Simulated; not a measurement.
# Tl2Sn: one candidate structure, part 2 of 3

Aim: relax Tl2Sn from this start, Cu2Sb type (P4/nmm, No. 129), and see where it ends.

DFT PBE, scalar-relativistic, plane waves, PAW. The steps go on from the part before.

## (4) Full relaxation

input.yaml reads:

```yaml
crystal:
  lattice:
    - [4.725708392, 0.0, 0.0]
    - [0.0, 4.725708392, 0.0]
    - [0.0, 0.0, 8.4701344706]
  atoms:
    - { symbol: Tl, position: [0.0, 0.0, 0.0] }
    - { symbol: Tl, position: [0.5, 0.5, 0.0] }
    - { symbol: Tl, position: [0.0, 0.5, 0.3515175473] }
    - { symbol: Tl, position: [0.5, 0.0, 0.6484824527] }
    - { symbol: Sn, position: [0.0, 0.5, 0.7235004906] }
    - { symbol: Sn, position: [0.5, 0.0, 0.2764995094] }
basis:
  ecutwfc: 420
kpoints:
  mp_grid: { grid: [8, 8, 6] }
hamiltonian:
  xc: pbe
scf:
  occupations: { method: gaussian, width: 0.1 }
output:
  forces: true
  stress: true
  eigenvalues: true
relax:
  adjacent_minimum: "off"
  f_tol: 0.01
  max_steps: 80
  cell: { stress_tol: 0.05 }
```

On the command line:

```sh
$ dft run input.yaml --threads 1 --pin off --max-ram 2560MiB --backend cpu --events-out ev --progress --plain --runs-dir out
```

Standard output:

```text
Warning: RAYON_NUM_THREADS=1 ignored (pool sized by the plan → 1); use --threads N
Engine: dft, aarch64-unknown-linux-gnu
Pseudopotentials: kind: paw
Pseudopotential: Tl, paw, valence charge 13, recommended cutoff 420 eV (normal), Tl.paw
Pseudopotential: Sn, paw, valence charge 14, recommended cutoff 420 eV (normal), Sn.paw
Functional definition: PBE
  parameter kappa = 0.804
  parameter beta = 0.06672455060314922
  exchange = pbe_x(kappa = kappa, mu = beta*pi^2/3)
  correlation = pbe_c(beta = beta)
Crystal: 6 atoms, lattice volume = 189.158 Å³
Basis set: ecut = 420 eV, 3685 PW (Γ), exchange–correlation on 64×64×120 points (8 copies of the dense FFT grid, shifted against one another)
Bands: 48, of which v1, the nominal top of the filled ones, is band 40 counted from 1 (39 counted from 0)
Symmetry: 16 space group operations
Space group: P4/nmm (ITA 129), of the structure as read, at distance tolerance 5.7e-5 Å
k-points: 60 of 384
Non-local potential: Tl, projectors of the file, l = 0: 2, l = 1: 2, l = 2: 2, l = 3: 1
Non-local potential: Sn, projectors of the file, l = 0: 2, l = 1: 2, l = 2: 2, l = 3: 2
PAW form: soft (Blöchl's): semilocal exchange-correlation on the pseudo side does not see the compensation charge
PAW one-centre angular grid: Tl, 590 points (default); XC on 64 Gauss nodes
PAW one-centre angular grid: Sn, 590 points (default); XC on 64 Gauss nodes
Initial density: superposition of atomic densities (neutral atoms: chi_scale 0, normalization atom), corrected by the library's trained network
Initial wavefunctions: pseudopotential atomic-orbital guess
Functional: x = pbe(κ = 0.804, μ = 0.2195149727645171), c = pbe(β = 0.06672455060314922)
SCF iter   1: F=—  HF=-57824.546721 eV  |F-HF|=—  |Δ(HF+E_count)|=         —  Δρ=9.90e-4  dr2=2.50e-3  ethr=1.77e-3  ⟨swp⟩=6.3  Hψ=11833  notcnv=0  defer=4
preconditioner: auto → Kerker (q_TF=auto, 2.364 Å⁻¹)  [metal: Δε(μ)=0.006 eV  Ē_g=14.531 eV  σ=0.100 eV  W_gap=0.04  n_scr=38 (ndim 8)  ℏωp=24.1 eV  f_vac=0.002  D(μ)=4.02/eV (n_scr^D=20)]
SCF iter   2: F=—  HF=-57824.545320 eV  |F-HF|=—  |Δ(HF+E_count)|=   1.40e-3  Δρ=5.99e-4  dr2=1.00e-3  ethr=3.13e-6  ⟨swp⟩=2.0  Hψ=5780  notcnv=0  defer=4
SCF iter   3: F=—  HF=-57824.545491 eV  |F-HF|=—  |Δ(HF+E_count)|=   1.71e-4  Δρ=2.66e-4  dr2=1.40e-4  ethr=1.25e-6  ⟨swp⟩=2.0  Hψ=5163  notcnv=0  defer=4
SCF iter   4: F=—  HF=-57824.545465 eV  |F-HF|=—  |Δ(HF+E_count)|=   2.63e-5  Δρ=1.10e-4  dr2=2.92e-5  ethr=1.75e-7  ⟨swp⟩=2.0  Hψ=5024  notcnv=0  defer=4
SCF iter   5: F=—  HF=-57824.545479 eV  |F-HF|=—  |Δ(HF+E_count)|=   1.39e-5  Δρ=2.81e-5  dr2=2.76e-6  ethr=3.64e-8  ⟨swp⟩=2.0  Hψ=5159  notcnv=0  defer=4
SCF iter   6: F=—  HF=-57824.545479 eV  |F-HF|=—  |Δ(HF+E_count)|=   3.15e-7  Δρ=6.10e-6  dr2=1.32e-7  ethr=3.45e-9  ⟨swp⟩=2.1  Hψ=4934  notcnv=0  defer=4
SCF iter   7: F=-57824.545479 eV  HF=-57824.545479 eV  |F-HF|=7.44e-9  |Δ(HF+E_count)|=   2.29e-8  Δρ=1.90e-6  dr2=1.39e-8  ethr=1.25e-10  ⟨swp⟩=8.5  Hψ=11387  notcnv=0
SCF 1 converged in 7 iterations: F = -57824.545479 eV  dr2 = 1.39e-8
relax step   1: F+E_penalty+E_count = -57824.54547893 eV  Δ(F+E_penalty+E_count) = +0.000e0 eV  max|allowed force component| = 1.511e-1 eV/Å  Δτ_max = 0.0000 Å  P = -0.039 GPa  Ω = 189.158 Å³  (7 SCF iters, dr2 threshold 1.00e-7 eV, accepted)
Crystal: 6 atoms, lattice volume = 188.992 Å³
Initial density: handed on by an earlier stage of this run
Initial wavefunctions: those handed on with the density
iter 1 solved again at ethr=2.45e-6 eV; its pass at ethr=3.10e-3 eV (dr2=1.96e-3 eV) is discarded
SCF iter   1: F=—  HF=-57824.554291 eV  |F-HF|=—  |Δ(HF+E_count)|=         —  Δρ=9.53e-4  dr2=2.18e-3  ethr=2.45e-6  ⟨swp⟩=2.5  Hψ=12336  notcnv=0
preconditioner: auto → Kerker (q_TF=auto, 2.364 Å⁻¹)  [metal: Δε(μ)=0.023 eV  Ē_g=14.545 eV  σ=0.100 eV  W_gap=0.13  n_scr=38 (ndim 8)  ℏωp=24.2 eV  f_vac=0.003  D(μ)=3.85/eV (n_scr^D=20)]
SCF iter   2: F=—  HF=-57824.553877 eV  |F-HF|=—  |Δ(HF+E_count)|=   4.13e-4  Δρ=5.51e-4  dr2=6.65e-4  ethr=2.45e-6  ⟨swp⟩=1.6  Hψ=4321  notcnv=0
SCF iter   3: F=—  HF=-57824.553753 eV  |F-HF|=—  |Δ(HF+E_count)|=   1.25e-4  Δρ=8.75e-5  dr2=2.38e-5  ethr=8.32e-7  ⟨swp⟩=2.0  Hψ=5278  notcnv=0
SCF iter   4: F=—  HF=-57824.553771 eV  |F-HF|=—  |Δ(HF+E_count)|=   1.82e-5  Δρ=2.99e-5  dr2=5.23e-6  ethr=2.97e-8  ⟨swp⟩=1.9  Hψ=3025  notcnv=0
SCF iter   5: F=-57824.553770 eV  HF=-57824.553771 eV  |F-HF|=1.16e-7  |Δ(HF+E_count)|=   1.85e-7  Δρ=6.75e-6  dr2=2.12e-7  ethr=7.50e-10  ⟨swp⟩=5.2  Hψ=12062  notcnv=0
SCF 2 converged in 5 iterations: F = -57824.553770 eV  dr2 = 2.12e-7
relax step   2: F+E_penalty+E_count = -57824.55377042 eV  Δ(F+E_penalty+E_count) = -8.291e-3 eV  max|allowed force component| = 6.713e-2 eV/Å  Δτ_max = 0.0378 Å  P = +0.072 GPa  Ω = 188.992 Å³  energy of the carried Pulay correction = +3.755e-5 eV  (5 SCF iters, dr2 threshold 6.00e-7 eV, accepted)
Crystal: 6 atoms, lattice volume = 189.566 Å³
iter 1 solved again at ethr=4.74e-6 eV; its pass at ethr=3.10e-3 eV (dr2=3.79e-3 eV) is discarded
SCF iter   1: F=—  HF=-57824.558728 eV  |F-HF|=—  |Δ(HF+E_count)|=         —  Δρ=1.16e-3  dr2=4.34e-3  ethr=4.74e-6  ⟨swp⟩=2.6  Hψ=13612  notcnv=0
preconditioner: auto → Kerker (q_TF=auto, 2.363 Å⁻¹)  [metal: Δε(μ)=0.037 eV  Ē_g=14.545 eV  σ=0.100 eV  W_gap=0.21  n_scr=38 (ndim 8)  ℏωp=24.1 eV  f_vac=0.004  D(μ)=3.81/eV (n_scr^D=20)]
SCF iter   2: F=—  HF=-57824.557971 eV  |F-HF|=—  |Δ(HF+E_count)|=   7.57e-4  Δρ=6.56e-4  dr2=1.34e-3  ethr=4.74e-6  ⟨swp⟩=1.9  Hψ=4923  notcnv=0
SCF iter   3: F=—  HF=-57824.557697 eV  |F-HF|=—  |Δ(HF+E_count)|=   2.73e-4  Δρ=1.10e-4  dr2=3.97e-5  ethr=1.67e-6  ⟨swp⟩=2.0  Hψ=5196  notcnv=0
SCF iter   4: F=—  HF=-57824.557720 eV  |F-HF|=—  |Δ(HF+E_count)|=   2.26e-5  Δρ=3.96e-5  dr2=4.69e-6  ethr=4.96e-8  ⟨swp⟩=2.0  Hψ=5227  notcnv=0
SCF iter   5: F=—  HF=-57824.557720 eV  |F-HF|=—  |Δ(HF+E_count)|=   1.68e-7  Δρ=9.31e-6  dr2=3.64e-7  ethr=5.87e-9  ⟨swp⟩=2.5  Hψ=4369  notcnv=0
SCF iter   6: F=-57824.557720 eV  HF=-57824.557720 eV  |F-HF|=1.62e-8  |Δ(HF+E_count)|=   3.17e-8  Δρ=3.47e-6  dr2=5.46e-8  ethr=3.52e-10  ⟨swp⟩=6.7  Hψ=11604  notcnv=0
SCF 3 converged in 6 iterations: F = -57824.557720 eV  dr2 = 5.46e-8
relax step   3: F+E_penalty+E_count = -57824.55772019 eV  Δ(F+E_penalty+E_count) = -3.950e-3 eV  max|allowed force component| = 2.760e-2 eV/Å  Δτ_max = 0.0437 Å  P = +0.117 GPa  Ω = 189.566 Å³  energy of the carried Pulay correction = -9.238e-5 eV  (6 SCF iters, dr2 threshold 2.82e-7 eV, accepted)
Crystal: 6 atoms, lattice volume = 192.993 Å³
Basis set: ecut = 420 eV, 3741 PW (Γ), exchange–correlation on 64×64×120 points (8 copies of the dense FFT grid, shifted against one another)
iter 1 solved again at ethr=2.57e-6 eV; its pass at ethr=3.10e-3 eV (dr2=2.06e-3 eV) is discarded
SCF iter   1: F=—  HF=-57824.556880 eV  |F-HF|=—  |Δ(HF+E_count)|=         —  Δρ=7.19e-4  dr2=2.07e-3  ethr=2.57e-6  ⟨swp⟩=1.2  Hψ=15708  notcnv=0
preconditioner: auto → Kerker (q_TF=auto, 2.356 Å⁻¹)  [metal: Δε(μ)=0.062 eV  Ē_g=14.506 eV  σ=0.100 eV  W_gap=0.33  n_scr=38 (ndim 8)  ℏωp=23.9 eV  f_vac=0.005  D(μ)=3.35/eV (n_scr^D=16)]
SCF iter   2: F=—  HF=-57824.556546 eV  |F-HF|=—  |Δ(HF+E_count)|=   3.33e-4  Δρ=4.27e-4  dr2=7.52e-4  ethr=2.57e-6  ⟨swp⟩=1.0  Hψ=2882  notcnv=0
SCF iter   3: F=—  HF=-57824.556397 eV  |F-HF|=—  |Δ(HF+E_count)|=   1.49e-4  Δρ=8.19e-5  dr2=3.06e-5  ethr=9.40e-7  ⟨swp⟩=2.1  Hψ=4845  notcnv=0
SCF iter   4: F=—  HF=-57824.556427 eV  |F-HF|=—  |Δ(HF+E_count)|=   2.96e-5  Δρ=3.12e-5  dr2=2.99e-6  ethr=3.83e-8  ⟨swp⟩=2.0  Hψ=5091  notcnv=0
SCF iter   5: F=—  HF=-57824.556427 eV  |F-HF|=—  |Δ(HF+E_count)|=   2.63e-7  Δρ=7.97e-6  dr2=3.54e-7  ethr=3.74e-9  ⟨swp⟩=3.0  Hψ=5413  notcnv=0
SCF iter   6: F=-57824.556427 eV  HF=-57824.556427 eV  |F-HF|=1.42e-8  |Δ(HF+E_count)|=   3.76e-8  Δρ=3.17e-6  dr2=5.46e-8  ethr=8.68e-11  ⟨swp⟩=7.0  Hψ=11804  notcnv=0
SCF 4 converged in 6 iterations: F = -57824.556427 eV  dr2 = 5.46e-8
relax step   4: F+E_penalty+E_count = -57824.55642694 eV  Δ(F+E_penalty+E_count) = +1.293e-3 eV  max|allowed force component| = 1.686e-2 eV/Å  Δτ_max = 0.0200 Å  P = -0.326 GPa  Ω = 192.993 Å³  energy of the carried Pulay correction = -8.557e-4 eV  (6 SCF iters, dr2 threshold 6.95e-8 eV, rejected (line search))
Crystal: 6 atoms, lattice volume = 190.396 Å³
Basis set: ecut = 420 eV, 3677 PW (Γ), exchange–correlation on 64×64×120 points (8 copies of the dense FFT grid, shifted against one another)
iter 1 solved again at ethr=2.46e-7 eV; its pass at ethr=3.10e-3 eV (dr2=1.97e-4 eV) is discarded
SCF iter   1: F=—  HF=-57824.559114 eV  |F-HF|=—  |Δ(HF+E_count)|=         —  Δρ=2.77e-4  dr2=1.81e-4  ethr=2.46e-7  ⟨swp⟩=2.5  Hψ=15337  notcnv=0
preconditioner: auto → Kerker (q_TF=auto, 2.361 Å⁻¹)  [metal: Δε(μ)=0.058 eV  Ē_g=14.528 eV  σ=0.100 eV  W_gap=0.31  n_scr=38 (ndim 8)  ℏωp=24.1 eV  f_vac=0.004  D(μ)=3.55/eV (n_scr^D=16)]
SCF iter   2: F=—  HF=-57824.559080 eV  |F-HF|=—  |Δ(HF+E_count)|=   3.41e-5  Δρ=1.67e-4  dr2=6.20e-5  ethr=2.26e-7  ⟨swp⟩=2.0  Hψ=5277  notcnv=0
SCF iter   3: F=—  HF=-57824.559097 eV  |F-HF|=—  |Δ(HF+E_count)|=   1.72e-5  Δρ=3.64e-5  dr2=3.38e-6  ethr=7.75e-8  ⟨swp⟩=3.0  Hψ=5344  notcnv=0
SCF iter   4: F=—  HF=-57824.559094 eV  |F-HF|=—  |Δ(HF+E_count)|=   3.22e-6  Δρ=7.94e-6  dr2=3.07e-7  ethr=4.22e-9  ⟨swp⟩=3.0  Hψ=4954  notcnv=0
SCF iter   5: F=—  HF=-57824.559094 eV  |F-HF|=—  |Δ(HF+E_count)|=   3.58e-8  Δρ=2.64e-6  dr2=4.48e-8  ethr=3.84e-10  ⟨swp⟩=3.0  Hψ=5311  notcnv=0
SCF iter   6: F=—  HF=-57824.559094 eV  |F-HF|=—  |Δ(HF+E_count)|=  2.47e-10  Δρ=9.46e-7  dr2=6.21e-9  ethr=5.60e-11  ⟨swp⟩=3.0  Hψ=5348  notcnv=0
SCF iter   7: F=—  HF=-57824.559094 eV  |F-HF|=—  |Δ(HF+E_count)|=  9.46e-11  Δρ=3.25e-7  dr2=6.00e-10  ethr=7.77e-12  ⟨swp⟩=2.2  Hψ=3711  notcnv=0
SCF iter   8: F=—  HF=-57824.559094 eV  |F-HF|=—  |Δ(HF+E_count)|=  1.09e-10  Δρ=1.19e-7  dr2=6.21e-11  ethr=1.00e-12  ⟨swp⟩=2.4  Hψ=3725  notcnv=0
SCF iter   9: F=-57824.559094 eV  HF=-57824.559094 eV  |F-HF|=0.00e0  |Δ(HF+E_count)|=  2.18e-11  Δρ=4.06e-8  dr2=7.98e-12  ethr=1.00e-12  ⟨swp⟩=4.5  Hψ=9542  notcnv=0
SCF 5 converged in 9 iterations: F = -57824.559094 eV  dr2 = 7.98e-12
relax step   5: F+E_penalty+E_count = -57824.55909427 eV  Δ(F+E_penalty+E_count) = -1.374e-3 eV  max|allowed force component| = 5.283e-3 eV/Å  Δτ_max = 0.0197 Å  P = +0.050 GPa  Ω = 190.396 Å³  energy of the carried Pulay correction = -2.794e-4 eV  (9 SCF iters, accepted)
Crystal: 6 atoms, lattice volume = 190.990 Å³
Basis set: ecut = 420 eV, 3693 PW (Γ), exchange–correlation on 64×64×120 points (8 copies of the dense FFT grid, shifted against one another)
iter 1 solved again at ethr=2.66e-7 eV; its pass at ethr=3.10e-3 eV (dr2=2.13e-4 eV) is discarded
SCF iter   1: F=—  HF=-57824.559156 eV  |F-HF|=—  |Δ(HF+E_count)|=         —  Δρ=2.58e-4  dr2=2.33e-4  ethr=2.66e-7  ⟨swp⟩=3.0  Hψ=14411  notcnv=0
preconditioner: auto → Kerker (q_TF=auto, 2.360 Å⁻¹)  [metal: Δε(μ)=0.068 eV  Ē_g=14.528 eV  σ=0.100 eV  W_gap=0.36  n_scr=38 (ndim 8)  ℏωp=24.0 eV  f_vac=0.004  D(μ)=3.36/eV (n_scr^D=16)]
SCF iter   2: F=—  HF=-57824.559115 eV  |F-HF|=—  |Δ(HF+E_count)|=   4.04e-5  Δρ=1.51e-4  dr2=7.84e-5  ethr=2.66e-7  ⟨swp⟩=1.5  Hψ=3927  notcnv=0
SCF iter   3: F=—  HF=-57824.559127 eV  |F-HF|=—  |Δ(HF+E_count)|=   1.14e-5  Δρ=2.57e-5  dr2=2.12e-6  ethr=9.81e-8  ⟨swp⟩=2.1  Hψ=5107  notcnv=0
SCF iter   4: F=—  HF=-57824.559129 eV  |F-HF|=—  |Δ(HF+E_count)|=   2.05e-6  Δρ=9.25e-6  dr2=2.40e-7  ethr=2.65e-9  ⟨swp⟩=2.3  Hψ=4513  notcnv=0
SCF iter   5: F=—  HF=-57824.559129 eV  |F-HF|=—  |Δ(HF+E_count)|=   2.04e-8  Δρ=2.16e-6  dr2=1.45e-8  ethr=3.00e-10  ⟨swp⟩=2.5  Hψ=4510  notcnv=0
SCF iter   6: F=-57824.559129 eV  HF=-57824.559129 eV  |F-HF|=2.18e-10  |Δ(HF+E_count)|=   4.22e-9  Δρ=7.04e-7  dr2=1.57e-9  ethr=1.29e-11  ⟨swp⟩=5.4  Hψ=10307  notcnv=0
SCF 6 converged in 6 iterations: F = -57824.559129 eV  dr2 = 1.57e-9
relax step   6: F+E_penalty+E_count = -57824.55912879 eV  Δ(F+E_penalty+E_count) = -3.452e-5 eV  max|allowed force component| = 2.097e-3 eV/Å  Δτ_max = 0.0088 Å  P = -0.008 GPa  Ω = 190.990 Å³  energy of the carried Pulay correction = -4.124e-4 eV  (6 SCF iters, dr2 threshold 1.03e-8 eV, accepted)
Initial wavefunctions: pseudopotential atomic-orbital guess (no wavefunctions were taken with the density)
iter 1 solved again at ethr=1.55e-7 eV; its pass at ethr=3.10e-3 eV (dr2=1.24e-4 eV) is discarded
SCF iter   1: F=—  HF=-57824.559519 eV  |F-HF|=—  |Δ(HF+E_count)|=         —  Δρ=2.14e-5  dr2=1.39e-7  ethr=1.55e-7  ⟨swp⟩=3.1  Hψ=18828  notcnv=0
preconditioner: auto → Kerker (q_TF=auto, 2.360 Å⁻¹)  [metal: Δε(μ)=0.067 eV  Ē_g=14.527 eV  σ=0.100 eV  W_gap=0.36  n_scr=38 (ndim 8)  ℏωp=24.0 eV  f_vac=0.004  D(μ)=3.36/eV (n_scr^D=16)]
SCF iter   2: F=—  HF=-57824.559556 eV  |F-HF|=—  |Δ(HF+E_count)|=   3.66e-5  Δρ=1.09e-5  dr2=3.05e-8  ethr=1.74e-10  ⟨swp⟩=2.9  Hψ=6398  notcnv=0
SCF iter   3: F=—  HF=-57824.559556 eV  |F-HF|=—  |Δ(HF+E_count)|=   5.46e-7  Δρ=3.29e-6  dr2=3.42e-9  ethr=3.81e-11  ⟨swp⟩=2.0  Hψ=4642  notcnv=0
SCF iter   4: F=—  HF=-57824.559556 eV  |F-HF|=—  |Δ(HF+E_count)|=   4.47e-8  Δρ=3.77e-7  dr2=2.14e-10  ethr=4.27e-12  ⟨swp⟩=2.1  Hψ=4740  notcnv=0
SCF iter   5: F=-57824.559556 eV  HF=-57824.559556 eV  |F-HF|=1.46e-11  |Δ(HF+E_count)|=  6.55e-11  Δρ=1.02e-7  dr2=3.72e-11  ethr=1.00e-12  ⟨swp⟩=5.8  Hψ=11048  notcnv=0
SCF 7 converged in 5 iterations: F = -57824.559556 eV  dr2 = 3.72e-11
relax step   7: F+E_penalty+E_count = -57824.55955649 eV  Δ(F+E_penalty+E_count) = -4.277e-4 eV  max|allowed force component| = 2.083e-3 eV/Å  Δτ_max = 0.0000 Å  P = -0.008 GPa  Ω = 190.990 Å³  stress off target by 8.30e-3 GPa  SCF on the basis re-selected at this cell (its energy is not comparable with the rows above)  (5 SCF iters)
basis re-selected at this cell: Δ(F+E_penalty+E_count) = -4.277e-4 eV, ΔP = -0.000 GPa vs the last step (what re-selecting the basis moved, of the pressure what is left beyond the Pulay correction that the steps carried, after the strain that the cell walked since its last selection, with what the two solves' SCF thresholds leave and, on support functions, any second-order correction that the steps lacked; it is no measure of the basis error at this ecutwfc). This SCF's stress stands 8.30e-3 GPa from its target on what of the cell is left free (relax.cell.stress_tol is 5.00e-2 GPa) and its largest allowed force component is 2.08e-3 eV/Å (relax.f_tol is 1.00e-2 eV/Å): within both
SCF converged after 5 iterations
Free energy (F): -57824.559556 eV
Harris-Foulkes:  -57824.559556 eV  (|F-HF|=1.46e-11)
Internal energy: -57824.542779 eV  (E = F + TS)
E sigma→0 (E₀):  -57824.551168 eV
Entropy (-TS):   -0.016778 eV (-2.796 meV/atom)
Fermi energy:    8.817379 eV
--- Per-component energies (eV) ---
  E_band       = -260.312440
  E_kinetic    = 1704.040399
  E_local      = -5878.859434  (includes V_loc(G=0)·N_el)
  E_nonlocal   = 1203.139874
  E_hartree    = 2633.749395
  E_xc         = -1686.599444
  E_vxc        = -758.397749  (∫ρ·V_xc dr)
  E_paw        = -48926.828887  (= ΣΔE_a)
  E_vpaw       = -1797.734302  (= ΣTr[D̂ρ^β])
  E_aug_tail   = 0.000133  (compensation charges beyond the density's cutoff)
  E_ewald      = -6873.184815
  E_smearing   = -0.016778  (= −TS)
  E_closure    = 0.000000  (closes the sum)
  Σ components = -57824.559556   (vs F -57824.559556, Δ=0.00e0)
--- Forces (eV/Å), atoms counted from 1 ---
  atom   1  Tl     0.00000000     0.00000000     0.00000000
  atom   2  Tl    -0.00000000    -0.00000000    -0.00000000
  atom   3  Tl    -0.00000000     0.00000000    -0.00102079
  atom   4  Tl     0.00000000    -0.00000000     0.00102079
  atom   5  Sn     0.00000000    -0.00000000    -0.00208328
  atom   6  Sn    -0.00000000     0.00000000     0.00208328
  max |Σ_I F_I| component: 8.67e-19 eV/Å
--- Stress (GPa, compression-positive) ---
       -0.007582      -0.000000      -0.000000
       -0.000000      -0.007582      -0.000000
       -0.000000      -0.000000      -0.008304
  P = ⅓ Tr σ = -0.0078 GPa (-0.078 kbar)
--- Band table (eV; the first three rows and the last of 60) ---
  k-point 0: bands = ["-12.5785", "-12.5775", "-12.5769", "-12.5763", "-12.5743", "-12.5741", "-12.5733", "-12.5733", "-12.5725", "-12.5725", "-2.9570", "-2.8697", "-2.7147", "-2.6874", "-2.6874", "-2.5997", "-2.5557", "-2.5489", "-2.5489", "-2.5250", "-2.5128", "-2.4832", "-2.4674", "-2.4148", "-2.4148", "-2.3816", "-2.3816", "-2.3197", "-2.2950", "-2.0690", "-0.9999", "1.1280", "1.7857", "4.4595", "5.5077", "5.7263", "7.1186", "7.1186", "8.5936", "9.1469", "9.1469", "9.6801", "10.2815", "10.2815", "10.7468", "11.3989", "13.4154", "13.4893"]
  k-point 1: bands = ["-12.5785", "-12.5775", "-12.5768", "-12.5763", "-12.5743", "-12.5741", "-12.5733", "-12.5733", "-12.5725", "-12.5725", "-2.9570", "-2.8661", "-2.7177", "-2.6888", "-2.6888", "-2.6034", "-2.5517", "-2.5400", "-2.5400", "-2.5254", "-2.5088", "-2.4887", "-2.4670", "-2.4246", "-2.4246", "-2.3796", "-2.3796", "-2.3182", "-2.2950", "-2.0690", "-0.9482", "0.7130", "2.3114", "4.4605", "5.5078", "5.5619", "7.1826", "7.1826", "8.1104", "8.8557", "8.8557", "9.8712", "10.6187", "10.6187", "11.3490", "11.4380", "13.2252", "13.4668"]
  k-point 2: bands = ["-12.5784", "-12.5776", "-12.5767", "-12.5764", "-12.5744", "-12.5740", "-12.5734", "-12.5734", "-12.5724", "-12.5724", "-2.9569", "-2.8583", "-2.7247", "-2.6913", "-2.6913", "-2.6098", "-2.5408", "-2.5262", "-2.5174", "-2.5174", "-2.5025", "-2.5015", "-2.4663", "-2.4478", "-2.4478", "-2.3772", "-2.3772", "-2.3153", "-2.2950", "-2.0690", "-0.8102", "0.2258", "3.1167", "4.4644", "5.0683", "5.5081", "7.3537", "7.3537", "7.5491", "8.4015", "8.4015", "10.2216", "11.1794", "11.1794", "11.2620", "12.5750", "12.8174", "13.2834"]
  k-point 59: bands = ["-12.5790", "-12.5790", "-12.5740", "-12.5740", "-12.5739", "-12.5739", "-12.5717", "-12.5717", "-12.5716", "-12.5716", "-2.8052", "-2.8052", "-2.7861", "-2.7861", "-2.5661", "-2.5661", "-2.5435", "-2.5435", "-2.5285", "-2.5285", "-2.5040", "-2.5040", "-2.4788", "-2.4788", "-2.4673", "-2.4673", "-2.3595", "-2.3595", "-2.2687", "-2.2687", "2.1242", "2.1242", "2.8772", "2.8772", "3.1744", "3.1744", "5.7558", "5.7558", "7.6364", "7.6364", "8.7664", "8.7664", "9.3539", "9.3539", "10.8253", "10.8253", "15.8847", "15.8847"]
--- Relaxed structure (6 steps of the walk, 5 accepted, 1 SCFs on fresh bases) ---
  F+E_penalty+E_count = -57824.55955649 eV   max|allowed force component| = 2.083e-3 eV/Å   (the final SCF, on the basis selected at the relaxed cell)
  cell:  # Å, volume = 190.9902 Å³
    - [4.761436103863481, 1.1494869105281717e-33, 9.51299510167287e-34]
    - [1.1494869105281717e-33, 4.761436103863481, -2.1800613820361877e-34]
    - [1.5629752397795306e-33, -3.907438108383516e-34, 8.424327981179133]
  atoms:
    - { symbol: Tl, position: [3.42166408424452e-34, 3.056573403335013e-35, -1.3653647664414824e-19] }
    - { symbol: Tl, position: [0.5, 0.5, -1.3653647664414819e-19] }
    - { symbol: Tl, position: [-1.537626217249709e-33, 0.5, 0.35606355061270484] }
    - { symbol: Tl, position: [0.5, 0.0, 0.6439364493872953] }
    - { symbol: Sn, position: [1.208195531545482e-33, 0.5, 0.7360100520024995] }
    - { symbol: Sn, position: [0.5, -3.0565734033350124e-35, 0.26398994799750075] }
```

Run time: 4.1 min. Hardware: 1 thread of Arm Neoverse V1, shared host; peak memory 0.67 GiB.

The steps of the relaxation:

| step | energy from step 1 (eV/cell) | largest force component (eV/Å) | pressure (GPa) | volume (Å³) |
| --- | --- | --- | --- | --- |
| 1 | 0.0000 | 0.1511 | -0.04 | 189.16 |
| 2 | -0.0083 | 0.0671 | 0.07 | 188.99 |
| 3 | -0.0122 | 0.0276 | 0.12 | 189.57 |
| 4 | -0.0109 | 0.0169 | -0.33 | 192.99 |
| 5 | -0.0136 | 0.0053 | 0.05 | 190.40 |
| 6 | -0.0137 | 0.0021 | -0.01 | 190.99 |
| 7 | -0.0141 | 0.0021 | -0.01 | 190.99 |

Step 1 is the start. Step 7 repeats the geometry before it on a plane-wave basis chosen anew for that cell, so its energy need not be comparable with the rows above. Step 4 was tried and not accepted.

|  | before | after | change |
| --- | --- | --- | --- |
| a (Å) | 4.726 | 4.761 | +0.8 % |
| b (Å) | 4.726 | 4.761 | +0.8 % |
| c (Å) | 8.470 | 8.424 | -0.5 % |
| volume (Å³/atom) | 31.53 | 31.83 | +1.0 % |
| shortest distance (Å) | 3.151 | 3.201 | +1.6 % |
| space group (0.01 Å) | P4/nmm | P4/nmm | same |

Forces and stress were held to the start's 16 operations: a distortion of lower symmetry was not tested.

(Part 2 of 3 ends here.)
